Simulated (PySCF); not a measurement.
# CH6FNSi: core binding energies at several levels of theory, part 2 of 3

PySCF 2.14.0. Atoms count from 0.

### 6 X-ray photoelectron lines: PBE, X2C

The job: settings as JSON, then the geometry in Å.

```
{"job": {"kind": "xps", "xc": "PBE"}, "charge": 0, "multiplicity": 1}
C     -1.405749     0.210899     0.149006
N     -0.198694    -0.091685    -0.585193
Si     1.356056    -0.290312     0.090025
F      2.098077     1.110037     0.481652
H     -1.686176     1.279143     0.109504
H     -1.269690    -0.048844     1.210329
H     -2.263110    -0.377497    -0.218852
H     -0.273308     0.047076    -1.586915
H      1.227312    -1.039937     1.367551
H      2.217654    -0.950089    -0.925815
```

Level: delta-SCF UKS PBE, pcX-2 on the ionised atom, pcseg-1 elsewhere, spin-free X2C.

Output:

```text
ground state, core basis on atom 0 (C), 121 functions
  cycle   1  E = -486.07311574  |g| = 6.19e-01
  cycle   2  E = -485.85108030  |g| = 1.25e+00
  cycle   3  E = -486.14889794  |g| = 8.36e-02
  cycle   4  E = -486.15018264  |g| = 4.48e-02
  cycle   5  E = -486.15057216  |g| = 1.31e-02
  cycle   6  E = -486.15060520  |g| = 6.25e-03
  cycle   7  E = -486.15061685  |g| = 5.40e-04
  cycle   8  E = -486.15061555  |g| = 1.23e-04
  E(ground) = -486.15084591 Eh
hole in C 1s of atom 0
  cycle   1  E = -474.91013537  |g| = 1.52e+00
  cycle   2  E = -473.53829883  |g| = 2.22e+00
  cycle   3  E = -475.36939755  |g| = 4.24e-01
  cycle   4  E = -475.40253519  |g| = 3.61e-01
  cycle   5  E = -475.45079983  |g| = 8.78e-02
  cycle   6  E = -475.45360568  |g| = 3.21e-02
  cycle   7  E = -475.45395167  |g| = 7.47e-03
  cycle   8  E = -475.45397437  |g| = 1.42e-03
  cycle   9  E = -475.45397588  |g| = 2.94e-04
  E(ion) = -475.45423261 Eh   <S^2> = 0.7608   hole on atom = 1.000   binding energy = 291.070 eV
ground state, core basis on atom 1 (N), 121 functions
  cycle   1  E = -486.16416039  |g| = 9.10e-02
  cycle   2  E = -486.16394329  |g| = 3.87e-02
  cycle   3  E = -486.16356245  |g| = 5.81e-02
  cycle   4  E = -486.16424452  |g| = 4.46e-03
  cycle   5  E = -486.16424870  |g| = 9.93e-04
  cycle   6  E = -486.16424759  |g| = 2.10e-04
  E(ground) = -486.16462779 Eh
hole in N 1s of atom 1
  cycle   1  E = -470.61471864  |g| = 1.89e+00
  cycle   2  E = -469.63313076  |g| = 2.33e+00
  cycle   3  E = -471.24629285  |g| = 4.37e-01
  cycle   4  E = -471.27579645  |g| = 3.35e-01
  cycle   5  E = -471.31139861  |g| = 7.78e-02
  cycle   6  E = -471.31355737  |g| = 7.58e-03
  cycle   7  E = -471.31357898  |g| = 3.20e-03
  cycle   8  E = -471.31358522  |g| = 7.42e-04
  cycle   9  E = -471.31358432  |g| = 1.84e-04
  E(ion) = -471.31408073 Eh   <S^2> = 0.7585   hole on atom = 1.000   binding energy = 404.104 eV
ground state, core basis on atom 2 (Si), 132 functions
  cycle   1  E = -486.22853987  |g| = 2.72e-01
  cycle   2  E = -486.22839731  |g| = 6.80e-02
  cycle   3  E = -486.22793174  |g| = 7.50e-02
  cycle   4  E = -486.22897442  |g| = 2.31e-02
  cycle   5  E = -486.22908752  |g| = 2.94e-03
  cycle   6  E = -486.22908787  |g| = 9.72e-04
  cycle   7  E = -486.22909017  |g| = 1.42e-04
  E(ground) = -486.22980888 Eh
hole in Si 1s of atom 2
  cycle   1  E = -417.37853687  |g| = 4.42e+00
  cycle   2  E = -417.07142999  |g| = 2.45e+00
  cycle   3  E = -417.80689237  |g| = 1.12e+00
  cycle   4  E = -418.32623498  |g| = 5.25e-01
  cycle   5  E = -418.42856935  |g| = 1.90e-01
  cycle   6  E = -418.44463651  |g| = 6.84e-02
  cycle   7  E = -418.44607332  |g| = 3.11e-02
  cycle   8  E = -418.44641065  |g| = 7.11e-03
  cycle   9  E = -418.44643360  |g| = 1.45e-03
  cycle  10  E = -418.44643447  |g| = 3.12e-04
  E(ion) = -418.44711224 Eh   <S^2> = 0.7514   hole on atom = 1.000   binding energy = 1844.461 eV
hole in Si 2p of atom 2
  cycle   1  E = -481.96856136  |g| = 1.23e+00
  cycle   2  E = -481.63105762  |g| = 1.34e+00
  cycle   3  E = -482.16222352  |g| = 4.98e-01
  cycle   4  E = -482.27080201  |g| = 1.71e-01
  cycle   5  E = -482.28158672  |g| = 7.12e-02
  cycle   6  E = -482.28313454  |g| = 4.08e-02
  cycle   7  E = -482.28379100  |g| = 5.09e-03
  cycle   8  E = -482.28380220  |g| = 1.83e-03
  cycle   9  E = -482.28380384  |g| = 4.04e-04
  E(ion) = -482.28448380 Eh   <S^2> = 0.7517   hole on atom = 1.002   binding energy = 107.358 eV
  2p3/2 = 107.109 eV   2p1/2 = 107.734 eV
ground state, core basis on atom 3 (F), 121 functions
  cycle   1  E = -486.20206944  |g| = 1.40e-01
  cycle   2  E = -486.20143076  |g| = 7.62e-02
  cycle   3  E = -486.20093053  |g| = 9.58e-02
  cycle   4  E = -486.20239571  |g| = 8.63e-03
  cycle   5  E = -486.20241779  |g| = 1.41e-03
  cycle   6  E = -486.20241625  |g| = 4.61e-04
  E(ground) = -486.20264374 Eh
hole in F 1s of atom 3
  cycle   1  E = -459.91261811  |g| = 2.62e+00
  cycle   2  E = -459.44398530  |g| = 2.43e+00
  cycle   3  E = -460.62674382  |g| = 6.66e-01
  cycle   4  E = -460.58548619  |g| = 6.88e-01
  cycle   5  E = -460.81847372  |g| = 7.50e-02
  cycle   6  E = -460.82133792  |g| = 1.99e-02
  cycle   7  E = -460.82155367  |g| = 5.92e-03
  cycle   8  E = -460.82157281  |g| = 1.54e-03
  cycle   9  E = -460.82157572  |g| = 2.81e-04
  E(ion) = -460.82169986 Eh   <S^2> = 0.7542   hole on atom = 1.000   binding energy = 690.651 eV
```

Wall time 12 s (1 thread of Arm Neoverse V2, shared host); peak memory 0.47 GiB.

The holes in one table. −ε is the ground-state orbital energy:

| hole | stands for | environment | ΔSCF (eV; 2p as the shell's mean) | −ε (eV) | ⟨S²⟩ |
| --- | --- | --- | --- | --- | --- |
| C1s on C0 | C0 | methyl carbon bonded to N | 291.07 | 270.0 | 0.761 |
| N1s on N1 | N1 | nitrogen bonded to C, Si, H | 404.10 | 380.7 | 0.759 |
| Si1s on Si2 | Si2 | silicon bonded to F, N, 2 H | 1844.46 | 1784.2 | 0.751 |
| Si2p on Si2 | Si2 | silicon bonded to F, N, 2 H | 107.32 | 94.7 | 0.752 |
| F1s on F3 | F3 | fluorine bonded to Si | 690.65 | 659.7 | 0.754 |

With the spin-orbit splitting: Si2 2p3/2 107.11, 2p1/2 107.73 eV. The table gives each 2p level as the mean over the whole 2p shell (two parts 2p3/2, one part 2p1/2), which differs a little from the single hole in the log.

### 7 Core-electron binding energies: HF, X2C

Same as in step 6 but for these lines:

```diff
@@ -1,2 +1,2 @@
-{"job": {"kind": "xps", "xc": "PBE"}, "charge": 0, "multiplicity": 1}
+{"job": {"kind": "xps", "xc": "HF"}, "charge": 0, "multiplicity": 1}
 C     -1.405749     0.210899     0.149006
```

With the program's defaults for keys left out, this is: delta-SCF UKS HF, pcX-2 on the ionised atom, pcseg-1 elsewhere, spin-free X2C.

Output:

```text
ground state, core basis on atom 0 (C), 121 functions
  cycle   1  E = -484.81819157  |g| = 5.00e-01
  cycle   2  E = -484.86950313  |g| = 2.77e-01
  cycle   3  E = -484.88208496  |g| = 5.21e-02
  cycle   4  E = -484.88289025  |g| = 8.93e-03
  cycle   5  E = -484.88291664  |g| = 2.42e-03
  cycle   6  E = -484.88291887  |g| = 8.16e-04
  cycle   7  E = -484.88291919  |g| = 2.44e-04
  E(ground) = -484.88291919 Eh
hole in C 1s of atom 0
  cycle   1  E = -473.61396993  |g| = 1.49e+00
  cycle   2  E = -473.97200830  |g| = 7.43e-01
  cycle   3  E = -474.14979813  |g| = 1.05e-01
  cycle   4  E = -474.15436974  |g| = 2.41e-02
  cycle   5  E = -474.15493935  |g| = 1.61e-02
  cycle   6  E = -474.15538162  |g| = 9.15e-03
  cycle   7  E = -474.15560735  |g| = 2.49e-03
  cycle   8  E = -474.15562083  |g| = 8.63e-04
  cycle   9  E = -474.15562153  |g| = 3.12e-04
  E(ion) = -474.15562153 Eh   <S^2> = 0.7889   hole on atom = 1.000   binding energy = 291.905 eV
ground state, core basis on atom 1 (N), 121 functions
  cycle   1  E = -484.89959078  |g| = 3.30e-02
  cycle   2  E = -484.89970640  |g| = 5.70e-03
  cycle   3  E = -484.89971277  |g| = 2.91e-03
  cycle   4  E = -484.89971451  |g| = 4.16e-04
  E(ground) = -484.89971451 Eh
hole in N 1s of atom 1
  cycle   1  E = -469.34074173  |g| = 1.85e+00
  cycle   2  E = -469.75563192  |g| = 1.02e+00
  cycle   3  E = -470.03085717  |g| = 1.11e-01
  cycle   4  E = -470.03505479  |g| = 2.29e-02
  cycle   5  E = -470.03549428  |g| = 1.42e-02
  cycle   6  E = -470.03571839  |g| = 6.62e-03
  cycle   7  E = -470.03578700  |g| = 1.96e-03
  cycle   8  E = -470.03579255  |g| = 6.67e-04
  cycle   9  E = -470.03579312  |g| = 2.38e-04
  E(ion) = -470.03579312 Eh   <S^2> = 0.7756   hole on atom = 1.000   binding energy = 404.468 eV
ground state, core basis on atom 2 (Si), 132 functions
  cycle   1  E = -484.96563645  |g| = 7.97e-02
  cycle   2  E = -484.96604992  |g| = 1.42e-02
  cycle   3  E = -484.96607992  |g| = 6.39e-03
  cycle   4  E = -484.96608875  |g| = 1.10e-03
  cycle   5  E = -484.96608915  |g| = 2.82e-04
  E(ground) = -484.96608915 Eh
hole in Si 1s of atom 2
  cycle   1  E = -415.98625404  |g| = 4.31e+00
  cycle   2  E = -416.91414722  |g| = 9.96e-01
  cycle   3  E = -417.00720729  |g| = 1.21e-01
  cycle   4  E = -417.01107461  |g| = 4.99e-02
  cycle   5  E = -417.01197405  |g| = 7.07e-03
  cycle   6  E = -417.01201699  |g| = 3.05e-03
  cycle   7  E = -417.01202983  |g| = 1.53e-03
  cycle   8  E = -417.01203439  |g| = 8.23e-04
  cycle   9  E = -417.01203573  |g| = 3.52e-04
  E(ion) = -417.01203573 Eh   <S^2> = 0.7539   hole on atom = 1.000   binding energy = 1849.124 eV
hole in Si 2p of atom 2
  cycle   1  E = -480.70355228  |g| = 1.20e+00
  cycle   2  E = -480.97414093  |g| = 3.94e-01
  cycle   3  E = -481.00234336  |g| = 5.65e-02
  cycle   4  E = -481.00336931  |g| = 2.37e-02
  cycle   5  E = -481.00362240  |g| = 6.01e-03
  cycle   6  E = -481.00366564  |g| = 3.11e-03
  cycle   7  E = -481.00368138  |g| = 1.45e-03
  cycle   8  E = -481.00368493  |g| = 6.37e-04
  cycle   9  E = -481.00368550  |g| = 2.26e-04
  E(ion) = -481.00368550 Eh   <S^2> = 0.7561   hole on atom = 1.002   binding energy = 107.822 eV
  2p3/2 = 107.613 eV   2p1/2 = 108.208 eV
ground state, core basis on atom 3 (F), 121 functions
  cycle   1  E = -484.93968606  |g| = 3.96e-02
  cycle   2  E = -484.93979820  |g| = 9.21e-03
  cycle   3  E = -484.93980900  |g| = 4.77e-03
  cycle   4  E = -484.93981229  |g| = 5.85e-04
  cycle   5  E = -484.93981247  |g| = 1.83e-04
  E(ground) = -484.93981247 Eh
hole in F 1s of atom 3
  cycle   1  E = -458.65286961  |g| = 2.56e+00
  cycle   2  E = -459.32567988  |g| = 1.16e+00
  cycle   3  E = -459.54057805  |g| = 7.78e-02
  cycle   4  E = -459.54207220  |g| = 1.96e-02
  cycle   5  E = -459.54226054  |g| = 1.05e-02
  cycle   6  E = -459.54232875  |g| = 3.08e-03
  cycle   7  E = -459.54233664  |g| = 6.90e-04
  cycle   8  E = -459.54233749  |g| = 3.93e-04
  E(ion) = -459.54233749 Eh   <S^2> = 0.7609   hole on atom = 1.000   binding energy = 691.100 eV
```

Wall time 10 s (1 thread of Arm Neoverse V2, shared host); peak memory 0.47 GiB.

The holes in one table. −ε is the ground-state orbital energy:

| hole | stands for | environment | ΔSCF (eV; 2p as the shell's mean) | −ε (eV) | ⟨S²⟩ |
| --- | --- | --- | --- | --- | --- |
| C1s on C0 | C0 | methyl carbon bonded to N | 291.90 | 306.6 | 0.789 |
| N1s on N1 | N1 | nitrogen bonded to C, Si, H | 404.47 | 423.4 | 0.776 |
| Si1s on Si2 | Si2 | silicon bonded to F, N, 2 H | 1849.12 | 1877.0 | 0.754 |
| Si2p on Si2 | Si2 | silicon bonded to F, N, 2 H | 107.81 | 116.0 | 0.756 |
| F1s on F3 | F3 | fluorine bonded to Si | 691.10 | 715.3 | 0.761 |

With the spin-orbit splitting: Si2 2p3/2 107.61, 2p1/2 108.21 eV. The table gives each 2p level as the mean over the whole 2p shell (two parts 2p3/2, one part 2p1/2), which differs a little from the single hole in the log.

### 8 Core holes by ΔSCF: SCAN, X2C

Same as in step 7 but for these lines:

```diff
@@ -1,2 +1,2 @@
-{"job": {"kind": "xps", "xc": "HF"}, "charge": 0, "multiplicity": 1}
+{"job": {"kind": "xps", "basis": "pcX-1"}, "charge": 0, "multiplicity": 1}
 C     -1.405749     0.210899     0.149006
```

With the program's defaults for keys left out, this is: delta-SCF UKS SCAN, pcX-1 on the ionised atom, pcseg-1 elsewhere, spin-free X2C.

Output:

```text
ground state, core basis on atom 0 (C), 100 functions
  cycle   1  E = -486.36028865  |g| = 6.13e-01
  cycle   2  E = -486.22156522  |g| = 1.07e+00
  cycle   3  E = -486.43031298  |g| = 7.69e-02
  cycle   4  E = -486.43106156  |g| = 4.63e-02
  cycle   5  E = -486.43150285  |g| = 9.84e-03
  cycle   6  E = -486.43152084  |g| = 3.78e-03
  cycle   7  E = -486.43152597  |g| = 6.59e-04
  cycle   8  E = -486.43152540  |g| = 1.15e-04
  E(ground) = -486.46341014 Eh
hole in C 1s of atom 0
  cycle   1  E = -475.15610343  |g| = 1.50e+00
  cycle   2  E = -474.45268838  |g| = 1.81e+00
  cycle   3  E = -475.65758649  |g| = 3.27e-01
  cycle   4  E = -475.69712540  |g| = 1.07e-01
  cycle   5  E = -475.69986488  |g| = 7.11e-02
  cycle   6  E = -475.70170471  |g| = 1.09e-02
  cycle   7  E = -475.70175799  |g| = 5.73e-03
  cycle   8  E = -475.70177344  |g| = 2.76e-03
  cycle   9  E = -475.70178186  |g| = 8.30e-04
  cycle  10  E = -475.70178239  |g| = 2.17e-04
  E(ion) = -475.73306950 Eh   <S^2> = 0.7699   hole on atom = 1.000   binding energy = 291.987 eV
ground state, core basis on atom 1 (N), 100 functions
  cycle   1  E = -486.43157885  |g| = 5.11e-02
  cycle   2  E = -486.43103678  |g| = 7.04e-02
  cycle   3  E = -486.43208569  |g| = 8.64e-03
  cycle   4  E = -486.43209603  |g| = 5.65e-03
  cycle   5  E = -486.43210318  |g| = 7.68e-04
  cycle   6  E = -486.43210356  |g| = 2.54e-04
  E(ground) = -486.46272444 Eh
hole in N 1s of atom 1
  cycle   1  E = -470.85457526  |g| = 1.86e+00
  cycle   2  E = -470.24128757  |g| = 2.04e+00
  cycle   3  E = -471.49448702  |g| = 4.12e-01
  cycle   4  E = -471.53169634  |g| = 2.38e-01
  cycle   5  E = -471.54886721  |g| = 6.05e-02
  cycle   6  E = -471.55010584  |g| = 7.53e-03
  cycle   7  E = -471.55012994  |g| = 3.26e-03
  cycle   8  E = -471.55013649  |g| = 9.77e-04
  cycle   9  E = -471.55013703  |g| = 3.00e-04
  E(ion) = -471.58046799 Eh   <S^2> = 0.7643   hole on atom = 1.000   binding energy = 404.967 eV
ground state, core basis on atom 2 (Si), 112 functions
  cycle   1  E = -486.53118212  |g| = 1.88e-01
  cycle   2  E = -486.53057709  |g| = 7.98e-02
  cycle   3  E = -486.53044296  |g| = 7.97e-02
  cycle   4  E = -486.53173433  |g| = 8.32e-03
  cycle   5  E = -486.53174219  |g| = 1.31e-03
  cycle   6  E = -486.53174228  |g| = 3.69e-04
  E(ground) = -486.52264217 Eh
hole in Si 1s of atom 2
  cycle   1  E = -417.57004616  |g| = 4.35e+00
  cycle   2  E = -417.68916804  |g| = 2.11e+00
  cycle   3  E = -418.22527046  |g| = 8.67e-01
  cycle   4  E = -418.54476708  |g| = 3.76e-01
  cycle   5  E = -418.60182373  |g| = 1.04e-01
  cycle   6  E = -418.60667690  |g| = 4.15e-02
  cycle   7  E = -418.60711443  |g| = 2.58e-02
  cycle   8  E = -418.60734699  |g| = 4.54e-03
  cycle   9  E = -418.60735685  |g| = 1.56e-03
  cycle  10  E = -418.60735687  |g| = 2.84e-04
  E(ion) = -418.60768400 Eh   <S^2> = 0.7522   hole on atom = 1.000   binding energy = 1848.060 eV
hole in Si 2p of atom 2
  cycle   1  E = -482.22946182  |g| = 1.23e+00
  cycle   2  E = -482.12015653  |g| = 1.08e+00
  cycle   3  E = -482.46270783  |g| = 3.86e-01
  cycle   4  E = -482.52889464  |g| = 1.21e-01
  cycle   5  E = -482.53465119  |g| = 4.19e-02
  cycle   6  E = -482.53521598  |g| = 2.52e-02
  cycle   7  E = -482.53545451  |g| = 4.55e-03
  cycle   8  E = -482.53546028  |g| = 1.76e-03
  cycle   9  E = -482.53546300  |g| = 3.22e-04
  E(ion) = -482.53849190 Eh   <S^2> = 0.7514   hole on atom = 1.003   binding energy = 108.414 eV
  2p3/2 = 108.169 eV   2p1/2 = 108.791 eV
ground state, core basis on atom 3 (F), 100 functions
  cycle   1  E = -486.42851057  |g| = 4.62e-02
  cycle   2  E = -486.42857623  |g| = 2.77e-02
  cycle   3  E = -486.42873920  |g| = 1.47e-02
  cycle   4  E = -486.42878467  |g| = 4.71e-03
  cycle   5  E = -486.42879141  |g| = 8.37e-04
  cycle   6  E = -486.42879095  |g| = 3.49e-04
  E(ground) = -486.46445670 Eh
hole in F 1s of atom 3
  cycle   1  E = -460.11637398  |g| = 2.57e+00
  cycle   2  E = -459.95621089  |g| = 2.13e+00
  cycle   3  E = -460.87932182  |g| = 5.08e-01
  cycle   4  E = -460.87691831  |g| = 4.74e-01
  cycle   5  E = -460.98980275  |g| = 4.68e-02
  cycle   6  E = -460.99092333  |g| = 8.54e-03
  cycle   7  E = -460.99095906  |g| = 3.25e-03
  cycle   8  E = -460.99096394  |g| = 1.24e-03
  cycle   9  E = -460.99096393  |g| = 2.82e-04
  E(ion) = -461.03237173 Eh   <S^2> = 0.7563   hole on atom = 1.000   binding energy = 692.042 eV
```

Run time: 15 s. Hardware: 1 thread of Arm Neoverse V2, shared host; peak memory 0.47 GiB.

The holes in one table. −ε is the ground-state orbital energy:

| hole | stands for | environment | ΔSCF (eV; 2p as the shell's mean) | −ε (eV) | ⟨S²⟩ |
| --- | --- | --- | --- | --- | --- |
| C1s on C0 | C0 | methyl carbon bonded to N | 291.99 | 274.5 | 0.770 |
| N1s on N1 | N1 | nitrogen bonded to C, Si, H | 404.97 | 385.7 | 0.764 |
| Si1s on Si2 | Si2 | silicon bonded to F, N, 2 H | 1848.06 | 1794.4 | 0.752 |
| Si2p on Si2 | Si2 | silicon bonded to F, N, 2 H | 108.38 | 97.1 | 0.751 |
| F1s on F3 | F3 | fluorine bonded to Si | 692.04 | 665.4 | 0.756 |

With the spin-orbit splitting: Si2 2p3/2 108.17, 2p1/2 108.79 eV. The table gives each 2p level as the mean over the whole 2p shell (two parts 2p3/2, one part 2p1/2), which differs a little from the single hole in the log.

### 9 X-ray photoelectron lines: SCAN, X2C

Same as in step 8 but for these lines:

```diff
@@ -1,2 +1,2 @@
-{"job": {"kind": "xps", "basis": "pcX-1"}, "charge": 0, "multiplicity": 1}
+{"job": {"kind": "xps", "basis": "def2-TZVP"}, "charge": 0, "multiplicity": 1}
 C     -1.405749     0.210899     0.149006
```

Level: delta-SCF UKS SCAN, def2-TZVP on the ionised atom, pcseg-1 elsewhere, spin-free X2C.

Output:

```text
ground state, core basis on atom 0 (C), 107 functions
  cycle   1  E = -486.37705060  |g| = 6.19e-01
  cycle   2  E = -486.23308578  |g| = 1.08e+00
  cycle   3  E = -486.44931367  |g| = 7.54e-02
  cycle   4  E = -486.45009365  |g| = 4.35e-02
  cycle   5  E = -486.45047541  |g| = 1.05e-02
  cycle   6  E = -486.45050025  |g| = 3.92e-03
  cycle   7  E = -486.45050278  |g| = 7.67e-04
  cycle   8  E = -486.45050364  |g| = 1.48e-04
  E(ground) = -486.48274535 Eh
hole in C 1s of atom 0
  cycle   1  E = -475.17420508  |g| = 1.46e+00
  cycle   2  E = -474.51643162  |g| = 1.67e+00
  cycle   3  E = -475.64973762  |g| = 3.60e-01
  cycle   4  E = -475.70390771  |g| = 9.49e-02
  cycle   5  E = -475.70601173  |g| = 6.39e-02
  cycle   6  E = -475.70747606  |g| = 1.10e-02
  cycle   7  E = -475.70753795  |g| = 4.82e-03
  cycle   8  E = -475.70755295  |g| = 3.20e-03
  cycle   9  E = -475.70756074  |g| = 8.81e-04
  cycle  10  E = -475.70756168  |g| = 2.85e-04
  E(ion) = -475.73891277 Eh   <S^2> = 0.7690   hole on atom = 1.000   binding energy = 292.355 eV
ground state, core basis on atom 1 (N), 107 functions
  cycle   1  E = -486.46369982  |g| = 2.19e-02
  cycle   2  E = -486.46367437  |g| = 2.40e-02
  cycle   3  E = -486.46380175  |g| = 5.13e-03
  cycle   4  E = -486.46380568  |g| = 2.47e-03
  cycle   5  E = -486.46380893  |g| = 6.76e-04
  cycle   6  E = -486.46380888  |g| = 1.50e-04
  E(ground) = -486.49493231 Eh
hole in N 1s of atom 1
  cycle   1  E = -470.88135723  |g| = 1.81e+00
  cycle   2  E = -470.29882263  |g| = 1.87e+00
  cycle   3  E = -471.48521758  |g| = 4.63e-01
  cycle   4  E = -471.54404567  |g| = 2.39e-01
  cycle   5  E = -471.56138116  |g| = 5.92e-02
  cycle   6  E = -471.56260980  |g| = 6.04e-03
  cycle   7  E = -471.56262805  |g| = 2.99e-03
  cycle   8  E = -471.56263269  |g| = 1.12e-03
  cycle   9  E = -471.56263317  |g| = 3.01e-04
  E(ion) = -471.59309070 Eh   <S^2> = 0.7638   hole on atom = 1.000   binding energy = 405.500 eV
ground state, core basis on atom 2 (Si), 109 functions
  cycle   1  E = -486.48778561  |g| = 5.77e-02
  cycle   2  E = -486.48761256  |g| = 6.28e-02
  cycle   3  E = -486.48818506  |g| = 1.92e-02
  cycle   4  E = -486.48824073  |g| = 2.51e-03
  cycle   5  E = -486.48824054  |g| = 1.04e-03
  cycle   6  E = -486.48824049  |g| = 3.79e-04
  E(ground) = -486.48001266 Eh
hole in Si 1s of atom 2
  cycle   1  E = -417.50959379  |g| = 2.95e+00
  cycle   2  E = -417.53215645  |g| = 1.75e+00
  cycle   3  E = -418.08813403  |g| = 8.01e-01
  cycle   4  E = -418.40156078  |g| = 2.50e-01
  cycle   5  E = -418.42503530  |g| = 8.13e-02
  cycle   6  E = -418.42842372  |g| = 1.42e-02
  cycle   7  E = -418.42850045  |g| = 7.82e-03
  cycle   8  E = -418.42851946  |g| = 4.35e-03
  cycle   9  E = -418.42852525  |g| = 1.35e-03
  cycle  10  E = -418.42852604  |g| = 3.22e-04
  E(ion) = -418.42943520 Eh   <S^2> = 0.7520   hole on atom = 1.000   binding energy = 1851.751 eV
hole in Si 2p of atom 2
  cycle   1  E = -482.18844033  |g| = 1.18e+00
  cycle   2  E = -482.04265799  |g| = 1.05e+00
  cycle   3  E = -482.40188810  |g| = 4.30e-01
  cycle   4  E = -482.48581324  |g| = 1.17e-01
  cycle   5  E = -482.49146838  |g| = 3.55e-02
  cycle   6  E = -482.49188456  |g| = 2.20e-02
  cycle   7  E = -482.49207508  |g| = 4.92e-03
  cycle   8  E = -482.49208308  |g| = 1.57e-03
  cycle   9  E = -482.49208386  |g| = 4.47e-04
  E(ion) = -482.49722480 Eh   <S^2> = 0.7516   hole on atom = 1.003   binding energy = 108.377 eV
  2p3/2 = 108.137 eV   2p1/2 = 108.749 eV
ground state, core basis on atom 3 (F), 107 functions
  cycle   1  E = -486.49078019  |g| = 7.81e-02
  cycle   2  E = -486.48918169  |g| = 1.29e-01
  cycle   3  E = -486.49149510  |g| = 1.33e-02
  cycle   4  E = -486.49152509  |g| = 3.37e-03
  cycle   5  E = -486.49152683  |g| = 1.37e-03
  cycle   6  E = -486.49152757  |g| = 1.41e-04
  E(ground) = -486.52609675 Eh
hole in F 1s of atom 3
  cycle   1  E = -460.16842047  |g| = 2.46e+00
  cycle   2  E = -460.05250890  |g| = 1.88e+00
  cycle   3  E = -460.90623219  |g| = 5.39e-01
  cycle   4  E = -460.93527436  |g| = 4.39e-01
  cycle   5  E = -461.03069544  |g| = 5.31e-02
  cycle   6  E = -461.03206740  |g| = 7.85e-03
  cycle   7  E = -461.03209520  |g| = 3.32e-03
  cycle   8  E = -461.03210034  |g| = 1.23e-03
  cycle   9  E = -461.03210187  |g| = 2.82e-04
  E(ion) = -461.07346209 Eh   <S^2> = 0.7561   hole on atom = 1.000   binding energy = 692.601 eV
```

It took 17 s on 1 thread of Arm Neoverse V2, shared host; peak memory 0.47 GiB.

Binding energies by hole, beside the orbital energy of the ground state; the difference holds orbital relaxation and, for a density functional, its self-interaction error:

| hole | stands for | environment | ΔSCF (eV; 2p as the shell's mean) | −ε (eV) | ⟨S²⟩ |
| --- | --- | --- | --- | --- | --- |
| C1s on C0 | C0 | methyl carbon bonded to N | 292.35 | 274.5 | 0.769 |
| N1s on N1 | N1 | nitrogen bonded to C, Si, H | 405.50 | 385.9 | 0.764 |
| Si1s on Si2 | Si2 | silicon bonded to F, N, 2 H | 1851.75 | 1795.2 | 0.752 |
| Si2p on Si2 | Si2 | silicon bonded to F, N, 2 H | 108.34 | 97.0 | 0.752 |
| F1s on F3 | F3 | fluorine bonded to Si | 692.60 | 665.9 | 0.756 |

With the spin-orbit splitting: Si2 2p3/2 108.14, 2p1/2 108.75 eV. The table gives each 2p level as the mean over the whole 2p shell (two parts 2p3/2, one part 2p1/2), which differs a little from the single hole in the log.

(Continued in part 3 of 3.)
